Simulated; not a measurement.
# ZrTaO3: a trial structure relaxed, part 2 of 3

Where does this trial cell of ZrTaO3 go when cell and atoms are let free?

DFT PBE, scalar-relativistic, plane waves, PAW.

## 4. A loose first relaxation

Contents of input.yaml:

```yaml
crystal:
  lattice:
    - [3.96089667, 0.0, 0.0]
    - [-1.98044834, 3.43023714, 0.0]
    - [0.0, 0.0, 5.02788121]
  atoms:
    - { symbol: Zr, position: [0.0, 0.0, 0.0] }
    - { symbol: Ta, position: [0.0, 0.0, 0.5], spin: 1.0 }
    - { symbol: O, position: [0.5, 0.0, 0.5] }
    - { symbol: O, position: [0.0, 0.5, 0.5] }
    - { symbol: O, position: [0.5, 0.5, 0.5] }
basis:
  ecutwfc: 420
kpoints:
  mp_grid: { grid: [6, 6, 4] }
hamiltonian:
  xc: pbe
scf:
  occupations: { method: gaussian, width: 0.1 }
  lower_state_search: "off"
output:
  forces: true
  stress: true
  eigenvalues: true
  populations: true
magnetization:
  spin_polarized: true
relax:
  adjacent_minimum: "off"
  f_tol: 0.04
  max_steps: 70
  cell: { stress_tol: 0.4 }
```

The run is started by

```
dft run input.yaml --threads 1 --pin off --max-ram 2560MiB --backend cpu --events-out ev --progress --plain --runs-dir out
```

Output:

```text
Warning: RAYON_NUM_THREADS=1 ignored (pool sized by the plan → 1); use --threads N
Engine: dft, x86_64-unknown-linux-gnu
Pseudopotentials: kind: paw
Pseudopotential: Zr, paw, valence charge 12, recommended cutoff 420 eV (normal), Zr.paw
Pseudopotential: Ta, paw, valence charge 13, recommended cutoff 420 eV (normal), Ta.paw
Pseudopotential: O, paw, valence charge 6, recommended cutoff 420 eV (normal), O.paw
Functional definition: PBE
  parameter kappa = 0.804
  parameter beta = 0.06672455060314922
  exchange = pbe_x(kappa = kappa, mu = beta*pi^2/3)
  correlation = pbe_c(beta = beta)
Crystal: 5 atoms, lattice volume = 68.313 Å³
Basis set: ecut = 420 eV, 1373 PW (Γ), exchange–correlation on 54×54×72 points (8 copies of the dense FFT grid, shifted against one another)
Bands: 27, of which v1, the nominal top of the filled ones, is band 22 counted from 1 (21 counted from 0)
Symmetry: 24 space group operations
Space group: P6/mmm (ITA 191), of the structure as read, at distance tolerance 4.1e-5 Å
Magnetic group: BNS 191.233 (UNI 1463), of the structure as read, at distance tolerance 4.1e-5 Å
k-points: 21 of 144
Non-local potential: Zr, projectors of the file, l = 0: 3, l = 1: 2, l = 2: 2, l = 3: 2
Non-local potential: Ta, projectors of the file, l = 0: 3, l = 1: 2, l = 2: 2, l = 3: 1
Non-local potential: O, projectors of the file, l = 0: 2, l = 1: 2, l = 2: 1
PAW form: soft (Blöchl's): semilocal exchange-correlation on the pseudo side does not see the compensation charge
PAW one-centre angular grid: Zr, 590 points (default); XC on 64 Gauss nodes
PAW one-centre angular grid: Ta, 590 points (default); XC on 64 Gauss nodes
PAW one-centre angular grid: O, 110 points (default); XC on 64 Gauss nodes
Initial density: superposition of atomic densities (chi_scale 0.1, normalization cell, long waves kept (reshape's long-wave potential 0.14 eV rms))
Starting moments: Σ|m| = 1 μB on 1 of 5 sites
Initial wavefunctions: pseudopotential atomic-orbital guess
Functional: x = pbe(κ = 0.804, μ = 0.2195149727645171), c = pbe(β = 0.06672455060314922)
SCF iter   1: F=—  HF=-15824.107207 eV  |F-HF|=—  |Δ(HF+E_count)|=         —  Δρ=1.63e-1 (↑1.63e-1 ↓1.63e-1)  dr2=1.72e2  dr2_m=2.70e-1  M=0.259 μB ∫|m|=0.314 μB  β_m=0.30  ethr=3.10e-3  ⟨swp⟩=5.5  Hψ=4882  notcnv=0
preconditioner: auto → Kerker (q_TF=auto, 2.526 Å⁻¹)  [metal: Δε(μ)=0.007 eV  Ē_g=7.641 eV  σ=0.100 eV  W_gap=0.04  n_scr=22 (ndim 8)  ℏωp=23.3 eV  f_vac=0.000  D(μ)=6.09/eV (n_scr^D=72)]
spin=Collinear: Kerker preconditioning applied to the charge; magnetization (m = ρ↑ − ρ↓) channel mixes plain (no charge-response kernel on spin).
SCF iter   2: F=—  HF=-15809.965963 eV  |F-HF|=—  |Δ(HF+E_count)|=    1.41e1  Δρ=4.28e-2 (↑4.16e-2 ↓4.28e-2)  dr2=3.17e0  dr2_m=1.53e-1  M=0.251 μB ∫|m|=0.267 μB  β_m=0.30  ethr=3.10e-3  ⟨swp⟩=3.4  Hψ=2928  notcnv=0  defer=18
SCF iter   3: F=—  HF=-15809.508031 eV  |F-HF|=—  |Δ(HF+E_count)|=   4.58e-1  Δρ=2.84e-2 (↑2.68e-2 ↓2.84e-2)  dr2=1.82e0  dr2_m=7.93e-2  M=0.275 μB ∫|m|=0.285 μB  β_m=0.30  ethr=3.10e-3  ⟨swp⟩=2.3  Hψ=1678  notcnv=0  defer=18
SCF iter   4: F=—  HF=-15809.029189 eV  |F-HF|=—  |Δ(HF+E_count)|=   4.79e-1  Δρ=1.33e-2 (↑1.06e-2 ↓1.33e-2)  dr2=4.19e-1  dr2_m=4.13e-2  M=0.355 μB ∫|m|=0.361 μB  β_m=0.30  ethr=3.10e-3  ⟨swp⟩=2.0  Hψ=2171  notcnv=0  defer=23
SCF iter   5: F=—  HF=-15809.010507 eV  |F-HF|=—  |Δ(HF+E_count)|=   1.87e-2  Δρ=1.60e-2 (↑1.60e-2 ↓1.60e-2)  dr2=5.96e-1  dr2_m=2.21e-2  M=0.415 μB ∫|m|=0.418 μB  β_m=0.30  ethr=9.73e-4  ⟨swp⟩=2.5  Hψ=1722  notcnv=0  defer=21
SCF iter   6: F=—  HF=-15809.038699 eV  |F-HF|=—  |Δ(HF+E_count)|=   2.82e-2  Δρ=9.50e-3 (↑9.50e-3 ↓9.48e-3)  dr2=3.98e-1  dr2_m=1.42e-2  M=0.478 μB ∫|m|=0.479 μB  β_m=0.30  ethr=9.73e-4  ⟨swp⟩=2.4  Hψ=1816  notcnv=0  defer=16
Mixer restart at iter 6: flushing history
spin-set hold released at iteration 6 (site moments contracting): the magnetisation degrees of freedom join the quasi-Newton model from the next iteration; the mixer history was flushed
SCF iter   7: F=—  HF=-15809.001009 eV  |F-HF|=—  |Δ(HF+E_count)|=   3.77e-2  Δρ=5.11e-3 (↑5.11e-3 ↓4.37e-3)  dr2=5.35e-2  dr2_m=9.84e-3  M=0.558 μB ∫|m|=0.559 μB  β_m=0.37  ethr=9.26e-4  ⟨swp⟩=2.0  Hψ=1434  notcnv=0  defer=16
SCF iter   8: F=—  HF=-15809.007216 eV  |F-HF|=—  |Δ(HF+E_count)|=   6.21e-3  Δρ=4.82e-3 (↑4.82e-3 ↓4.44e-3)  dr2=1.92e-2  dr2_m=7.11e-3  M=0.693 μB ∫|m|=0.693 μB  β_m=0.59  ethr=1.24e-4  ⟨swp⟩=1.2  Hψ=1303  notcnv=0  defer=14
SCF iter   9: F=—  HF=-15809.031171 eV  |F-HF|=—  |Δ(HF+E_count)|=   2.40e-2  Δρ=6.85e-3 (↑6.85e-3 ↓5.66e-3)  dr2=1.42e-1  dr2_m=5.00e-3  M=0.876 μB ∫|m|=0.876 μB  β_m=0.36  ethr=4.45e-5  ⟨swp⟩=2.0  Hψ=1766  notcnv=0  defer=14  recentre
SCF iter  10: F=—  HF=-15809.021257 eV  |F-HF|=—  |Δ(HF+E_count)|=   9.91e-3  Δρ=4.13e-3 (↑4.13e-3 ↓3.10e-3)  dr2=8.13e-3  dr2_m=5.62e-3  M=0.912 μB ∫|m|=0.912 μB  β_m=0.29  ethr=4.45e-5  ⟨swp⟩=2.1  Hψ=1633  notcnv=0  defer=13
SCF iter  11: F=—  HF=-15809.033159 eV  |F-HF|=—  |Δ(HF+E_count)|=   1.19e-2  Δρ=2.63e-3 (↑2.63e-3 ↓1.87e-3)  dr2=8.84e-4  dr2_m=2.99e-3  M=1.145 μB ∫|m|=1.145 μB  β_m=0.78  ethr=1.89e-5  ⟨swp⟩=2.1  Hψ=2171  notcnv=0  defer=13
SCF iter  12: F=—  HF=-15809.033394 eV  |F-HF|=—  |Δ(HF+E_count)|=   2.35e-4  Δρ=2.56e-3 (↑2.56e-3 ↓2.27e-3)  dr2=1.25e-3  dr2_m=3.51e-3  M=1.126 μB ∫|m|=1.126 μB  β_m=0.81  ethr=2.05e-6  ⟨swp⟩=2.0  Hψ=2010  notcnv=0  defer=13
SCF iter  13: F=—  HF=-15809.020853 eV  |F-HF|=—  |Δ(HF+E_count)|=   1.25e-2  Δρ=4.37e-3 (↑4.17e-3 ↓4.37e-3)  dr2=2.40e-2  dr2_m=6.86e-3  M=1.031 μB ∫|m|=1.031 μB  β_m=0.15  ethr=2.05e-6  ⟨swp⟩=2.7  Hψ=2182  notcnv=0  defer=13  recentre
SCF iter  14: F=—  HF=-15809.034408 eV  |F-HF|=—  |Δ(HF+E_count)|=   1.36e-2  Δρ=1.86e-3 (↑1.86e-3 ↓1.64e-3)  dr2=3.42e-3  dr2_m=1.29e-3  M=1.146 μB ∫|m|=1.146 μB  β_m=0.57  ethr=2.05e-6  ⟨swp⟩=2.4  Hψ=2189  notcnv=0  defer=13
SCF iter  15: F=—  HF=-15809.032612 eV  |F-HF|=—  |Δ(HF+E_count)|=   1.80e-3  Δρ=3.87e-3 (↑2.95e-4 ↓3.87e-3)  dr2=1.78e-2  dr2_m=2.18e-3  M=1.180 μB ∫|m|=1.180 μB  β_m=0.49  ethr=2.05e-6  ⟨swp⟩=2.3  Hψ=1919  notcnv=0  defer=13  recentre
SCF iter  16: F=—  HF=-15809.036946 eV  |F-HF|=—  |Δ(HF+E_count)|=   4.33e-3  Δρ=4.22e-4 (↑1.89e-4 ↓4.22e-4)  dr2=2.46e-4  dr2_m=4.60e-5  M=1.214 μB ∫|m|=1.214 μB  β_m=0.74  ethr=2.05e-6  ⟨swp⟩=2.1  Hψ=2153  notcnv=0  defer=13
SCF iter  17: F=—  HF=-15809.036976 eV  |F-HF|=—  |Δ(HF+E_count)|=   2.99e-5  Δρ=2.54e-4 (↑1.35e-4 ↓2.54e-4)  dr2=6.90e-5  dr2_m=1.57e-5  M=1.216 μB ∫|m|=1.216 μB  β_m=0.87  ethr=5.73e-7  ⟨swp⟩=1.5  Hψ=1291  notcnv=0  defer=13
SCF iter  18: F=—  HF=-15809.036999 eV  |F-HF|=—  |Δ(HF+E_count)|=   2.27e-5  Δρ=9.86e-5 (↑6.89e-5 ↓9.86e-5)  dr2=1.88e-5  dr2_m=2.80e-6  M=1.213 μB ∫|m|=1.214 μB  β_m=0.94  ethr=1.61e-7  ⟨swp⟩=2.3  Hψ=1630  notcnv=0  defer=13
SCF iter  19: F=—  HF=-15809.037005 eV  |F-HF|=—  |Δ(HF+E_count)|=   5.78e-6  Δρ=7.10e-5 (↑3.59e-5 ↓7.10e-5)  dr2=5.27e-6  dr2_m=1.62e-6  M=1.215 μB ∫|m|=1.215 μB  β_m=0.97  ethr=4.37e-8  ⟨swp⟩=2.1  Hψ=1390  notcnv=0  defer=13
SCF iter  20: F=—  HF=-15809.037010 eV  |F-HF|=—  |Δ(HF+E_count)|=   4.82e-6  Δρ=2.55e-5 (↑2.21e-5 ↓2.55e-5)  dr2=3.39e-7  dr2_m=3.13e-7  M=1.216 μB ∫|m|=1.216 μB  β_m=0.98  ethr=1.23e-8  ⟨swp⟩=2.0  Hψ=1809  notcnv=0  defer=13
iter 21 did not close the SCF: its close was put off for a magnetic moment that had not settled (scf_convergence_deferred on its scf_iter line)
SCF iter  21: F=-15809.037011 eV  HF=-15809.037011 eV  |F-HF|=3.27e-8  |Δ(HF+E_count)|=   1.53e-6  Δρ=7.16e-6 (↑4.62e-6 ↓7.16e-6)  dr2=2.12e-8  dr2_m=1.75e-8  M=1.218 μB ∫|m|=1.218 μB  β_m=0.99  ethr=2.33e-10  ⟨swp⟩=5.3  Hψ=5225  notcnv=0
SCF iter  22: F=-15809.037011 eV  HF=-15809.037011 eV  |F-HF|=1.03e-9  |Δ(HF+E_count)|=   1.76e-7  Δρ=1.01e-6 (↑8.58e-7 ↓1.01e-6)  dr2=2.14e-9  dr2_m=7.84e-11  M=1.219 μB ∫|m|=1.219 μB  ethr=4.92e-11  ⟨swp⟩=2.1  Hψ=4186  notcnv=0
SCF 1 converged in 22 iterations: F = -15809.037011 eV  dr2 = 2.14e-9
relax step   1: F+E_penalty+E_count = -15809.03701128 eV  Δ(F+E_penalty+E_count) = +0.000e0 eV  max|allowed force component| = 1.329e-29 eV/Å  Δτ_max = 0.0000 Å  P = +38.219 GPa  Ω = 68.313 Å³  (22 SCF iters, dr2 threshold 1.00e-7 eV, accepted)
[... from here on, the SCF cycles and remarks between the steps are left out ...]
relax step   2: F+E_penalty+E_count = -15810.25869149 eV  Δ(F+E_penalty+E_count) = -1.222e0 eV  max|allowed force component| = 7.415e-30 eV/Å  Δτ_max = 0.0000 Å  P = +16.052 GPa  Ω = 75.902 Å³  energy of the carried Pulay correction = -2.400e-2 eV  (15 SCF iters, dr2 threshold 5.00e-7 eV, accepted)
relax step   3: F+E_penalty+E_count = -15810.72113844 eV  Δ(F+E_penalty+E_count) = -4.624e-1 eV  max|allowed force component| = 1.114e-29 eV/Å  Δτ_max = 0.0000 Å  P = +5.826 GPa  Ω = 81.488 Å³  energy of the carried Pulay correction = -4.061e-2 eV  (14 SCF iters, dr2 threshold 5.00e-7 eV, accepted)
relax step   4: F+E_penalty+E_count = -15810.87225857 eV  Δ(F+E_penalty+E_count) = -1.511e-1 eV  max|allowed force component| = 1.561e-29 eV/Å  Δτ_max = 0.0000 Å  P = +0.034 GPa  Ω = 85.619 Å³  energy of the carried Pulay correction = -5.261e-2 eV  (11 SCF iters, dr2 threshold 5.00e-7 eV, accepted)
relax step   5: F+E_penalty+E_count = -15810.88284516 eV  Δ(F+E_penalty+E_count) = -1.059e-2 eV  max|allowed force component| = 7.701e-30 eV/Å  Δτ_max = 0.0000 Å  P = -0.347 GPa  Ω = 86.331 Å³  energy of the carried Pulay correction = -5.481e-2 eV  (10 SCF iters, dr2 threshold 5.00e-7 eV, accepted)
relax step   6: F+E_penalty+E_count = -15810.88431089 eV  Δ(F+E_penalty+E_count) = -1.466e-3 eV  max|allowed force component| = 1.324e-29 eV/Å  Δτ_max = 0.0000 Å  P = +0.056 GPa  Ω = 86.337 Å³  energy of the carried Pulay correction = -5.499e-2 eV  (9 SCF iters, dr2 threshold 5.00e-7 eV, accepted)
relax step   7: F+E_penalty+E_count = -15811.15490521 eV  Δ(F+E_penalty+E_count) = -2.706e-1 eV  max|allowed force component| = 1.136e-29 eV/Å  Δτ_max = 0.0000 Å  P = +3.662 GPa  Ω = 86.337 Å³  stress off target by 6.55e0 GPa  SCF on the basis re-selected at this cell (its energy is not comparable with the rows above)  (9 SCF iters)
relax step   8: F+E_penalty+E_count = -15811.24652645 eV  Δ(F+E_penalty+E_count) = -9.162e-2 eV  max|allowed force component| = 3.547e-29 eV/Å  Δτ_max = 0.0000 Å  P = +1.137 GPa  Ω = 90.134 Å³  energy of the carried Pulay correction = -1.220e-2 eV  (12 SCF iters, dr2 threshold 5.00e-7 eV, accepted)
relax step   9: F+E_penalty+E_count = -15811.23095650 eV  Δ(F+E_penalty+E_count) = +1.557e-2 eV  max|allowed force component| = 3.800e-30 eV/Å  Δτ_max = 0.0000 Å  P = -0.860 GPa  Ω = 93.705 Å³  energy of the carried Pulay correction = -2.772e-2 eV  (12 SCF iters, dr2 threshold 5.00e-7 eV, rejected (line search))
relax step  10: F+E_penalty+E_count = -15811.25143510 eV  Δ(F+E_penalty+E_count) = -4.909e-3 eV  max|allowed force component| = 1.094e-29 eV/Å  Δτ_max = 0.0000 Å  P = -0.020 GPa  Ω = 91.951 Å³  energy of the carried Pulay correction = -1.953e-2 eV  (13 SCF iters, accepted)
relax step  11: F+E_penalty+E_count = -15811.28046727 eV  Δ(F+E_penalty+E_count) = -2.903e-2 eV  max|allowed force component| = 7.626e-30 eV/Å  Δτ_max = 0.0000 Å  P = +0.173 GPa  Ω = 91.951 Å³  stress off target by 6.78e-1 GPa  SCF on the basis re-selected at this cell (its energy is not comparable with the rows above)  (7 SCF iters)
relax step  12: F+E_penalty+E_count = -15811.28059338 eV  Δ(F+E_penalty+E_count) = -1.261e-4 eV  max|allowed force component| = 7.152e-30 eV/Å  Δτ_max = 0.0000 Å  P = +0.052 GPa  Ω = 92.421 Å³  energy of the carried Pulay correction = -1.279e-3 eV  (9 SCF iters, dr2 threshold 5.00e-7 eV, accepted)
relax step  13: F+E_penalty+E_count = -15811.28181966 eV  Δ(F+E_penalty+E_count) = -1.226e-3 eV  max|allowed force component| = 1.746e-29 eV/Å  Δτ_max = 0.0000 Å  P = +0.059 GPa  Ω = 92.421 Å³  stress off target by 1.33e-1 GPa  SCF on the basis re-selected at this cell (its energy is not comparable with the rows above)  (5 SCF iters)
basis re-selected at this cell: Δ(F+E_penalty+E_count) = -1.226e-3 eV, ΔP = +0.006 GPa vs the last step (what re-selecting the basis moved, of the pressure what is left beyond the Pulay correction that the steps carried, after the strain that the cell walked since its last selection, with what the two solves' SCF thresholds leave and, on support functions, any second-order correction that the steps lacked; it is no measure of the basis error at this ecutwfc). This SCF's stress stands 1.33e-1 GPa from its target on what of the cell is left free (relax.cell.stress_tol is 4.00e-1 GPa) and its largest allowed force component is 1.75e-29 eV/Å (relax.f_tol is 4.00e-2 eV/Å): within both. The SCF that opened basis_selection 3 on the relax_step rows held site moments apart from the step before it or from the last such SCF, and the relaxation stands in the state that it held: that need not be the state that the run set out in. Its row bears moments_apart
SCF converged after 5 iterations
Magnetization: 1.3450 μB (22.1725 up, 20.8275 down)
Absolute magnetization: 1.3773 μB (∫|ρ↑−ρ↓|, with the PAW one-centre terms)
Spin contamination: 0.0050 ħ² per cell (⟨S²⟩ above its minimum at these occupations)
Per-site moments (μB) at R_I (Å): [(0.6600898984397657, 1.2936160701414134), (0.00043788600785715776, 0.8507615168679343), (0.08728732549948873, 0.8507615168679341), (0.0872873254994887, 0.8507615168679339), (0.0872873254994886, 0.8507615168679339)]
Free energy (F): -15811.281820 eV
Harris-Foulkes:  -15811.281820 eV  (|F-HF|=7.46e-11)
Internal energy: -15811.257071 eV  (E = F + TS)
E sigma→0 (E₀):  -15811.269445 eV
Entropy (-TS):   -0.024749 eV (-4.950 meV/atom)
Fermi energy:    8.358823 eV
--- Per-component energies (eV) ---
  E_band       = -458.184500
  E_kinetic    = 1207.852421
  E_local      = -3933.838750  (includes V_loc(G=0)·N_el)
  E_nonlocal   = 241.470467
  E_hartree    = 1495.441129
  E_xc         = -593.723496
  E_vxc        = -667.132269  (∫ρ·V_xc dr)
  E_paw        = -11822.378679  (= ΣΔE_a)
  E_vpaw       = -297.426196  (= ΣTr[D̂ρ^β])
  E_aug_tail   = 0.007476  (compensation charges beyond the density's cutoff)
  E_ewald      = -2406.087637
  E_smearing   = -0.024749  (= −TS)
  E_closure    = -0.000000  (closes the sum)
  Σ components = -15811.281820   (vs F -15811.281820, Δ=0.00e0)
--- Forces (eV/Å), atoms counted from 1 ---
  atom   1  Zr     0.00000000    -0.00000000     0.00000000
  atom   2  Ta     0.00000000    -0.00000000     0.00000000
  atom   3  O      0.00000000     0.00000000     0.00000000
  atom   4  O      0.00000000     0.00000000     0.00000000
  atom   5  O     -0.00000000     0.00000000     0.00000000
  max |Σ_I F_I| component: 3.16e-30 eV/Å
--- Stress (GPa, compression-positive) ---
        0.021609       0.000000      -0.000000
        0.000000       0.021609       0.000000
        0.000000       0.000000       0.132712
  P = ⅓ Tr σ = 0.0586 GPa (0.586 kbar)
--- Band table (eV; the first three rows and the last of 42) ---
  k-point 0 ↑: bands = ["-60.8072", "-42.0148", "-27.3988", "-27.3988", "-27.1488", "-19.9900", "-19.9900", "-19.9787", "-13.3759", "-9.6272", "-9.6272", "0.0755", "2.4166", "2.4761", "2.4761", "4.6571", "5.7346", "5.7346", "6.5521", "6.7044", "7.8893", "7.8893", "8.5980", "8.5980", "9.1954", "9.1954", "10.4156"]
[... 3 lines left out ...]
--- Relaxed structure (10 steps of the walk, 9 accepted, 3 SCFs on fresh bases) ---
  F+E_penalty+E_count = -15811.28181966 eV   max|allowed force component| = 1.746e-29 eV/Å   (the final SCF, on the basis selected at the relaxed cell)
  cell:  # Å, volume = 92.4208 Å³
    - [4.124904324208167, 3.0062821894453114e-9, 1.5429966983721514e-26]
    - [-2.0624521647076004, 3.572271931441414, 1.833495171268345e-17]
    - [-3.1583724442108393e-34, 2.687451494048076e-17, 6.272077915837156]
  atoms:
    - { symbol: Zr, position: [-1.5855263730603902e-35, -3.159656589488246e-35, -1.1845622033234665e-38] }
    - { symbol: Ta, position: [0.0, 0.0, 0.5] }
    - { symbol: O, position: [0.5000000000000001, 2.889055153952227e-26, 0.5] }
    - { symbol: O, position: [-5.739192315168197e-17, 0.5, 0.5] }
    - { symbol: O, position: [0.5, 0.49999999999999994, 0.5] }
--- Löwdin populations: 5 sites ---
  site symbol       q [e]    m [muB]
     0     Zr     11.6401     1.0368
     1     Ta     11.8978    -0.0043
     2      O      6.4202     0.0905
     3      O      6.4202     0.0905
     4      O      6.4202     0.0905
  spilling = 0.004689 (of n_electrons = 43.000000)
```

Run time: 60 s. Hardware: 1 thread of AMD EPYC 7R43 (Zen 3), shared host; peak memory 0.5 GiB.

Relaxation path:

```csv
step,energy from step 1 (eV/cell),largest force component (eV/Å),pressure (GPa),volume (Å³)
1,0.0000,0.0000,38.22,68.31
2,-1.2217,0.0000,16.05,75.90
3,-1.6841,0.0000,5.83,81.49
4,-1.8352,0.0000,0.03,85.62
5,-1.8458,0.0000,-0.35,86.33
6,-1.8473,0.0000,0.06,86.34
7,-2.1179,0.0000,3.66,86.34
8,-2.2095,0.0000,1.14,90.13
9,-2.1939,0.0000,-0.86,93.70
10,-2.2144,0.0000,-0.02,91.95
11,-2.2435,0.0000,0.17,91.95
12,-2.2436,0.0000,0.05,92.42
13,-2.2448,0.0000,0.06,92.42
```

Step 1 is the start. Steps 7, 11, 13 each repeat the geometry before them on a plane-wave basis chosen anew, so the energy can jump there without any move. Step 9 was tried and not accepted.

|  | before | after | change |
| --- | --- | --- | --- |
| a (Å) | 3.961 | 4.125 | +4.1 % |
| b (Å) | 3.961 | 4.125 | +4.1 % |
| c (Å) | 5.028 | 6.272 | +24.7 % |
| volume (Å³/atom) | 13.66 | 18.48 | +35.3 % |
| shortest distance (Å) | 1.980 | 2.062 | +4.1 % |
| space group (0.01 Å) | P6/mmm | P6/mmm | same |

The run keeps the 24 symmetry operations of the start, so it could not have lowered the symmetry.

By site:

| atom | moment in the atom's sphere (μB) | Löwdin electrons |
| --- | --- | --- |
| Zr1 | 0.66 | 11.64 |
| Ta2 | 0.00 | 11.90 |
| O3 | 0.09 | 6.42 |
| O4 | 0.09 | 6.42 |
| O5 | 0.09 | 6.42 |

The Löwdin counts miss 0.20 of the 43 electrons, which the atomic orbitals do not span, so they are no charges.

[end of part 2 of 3]
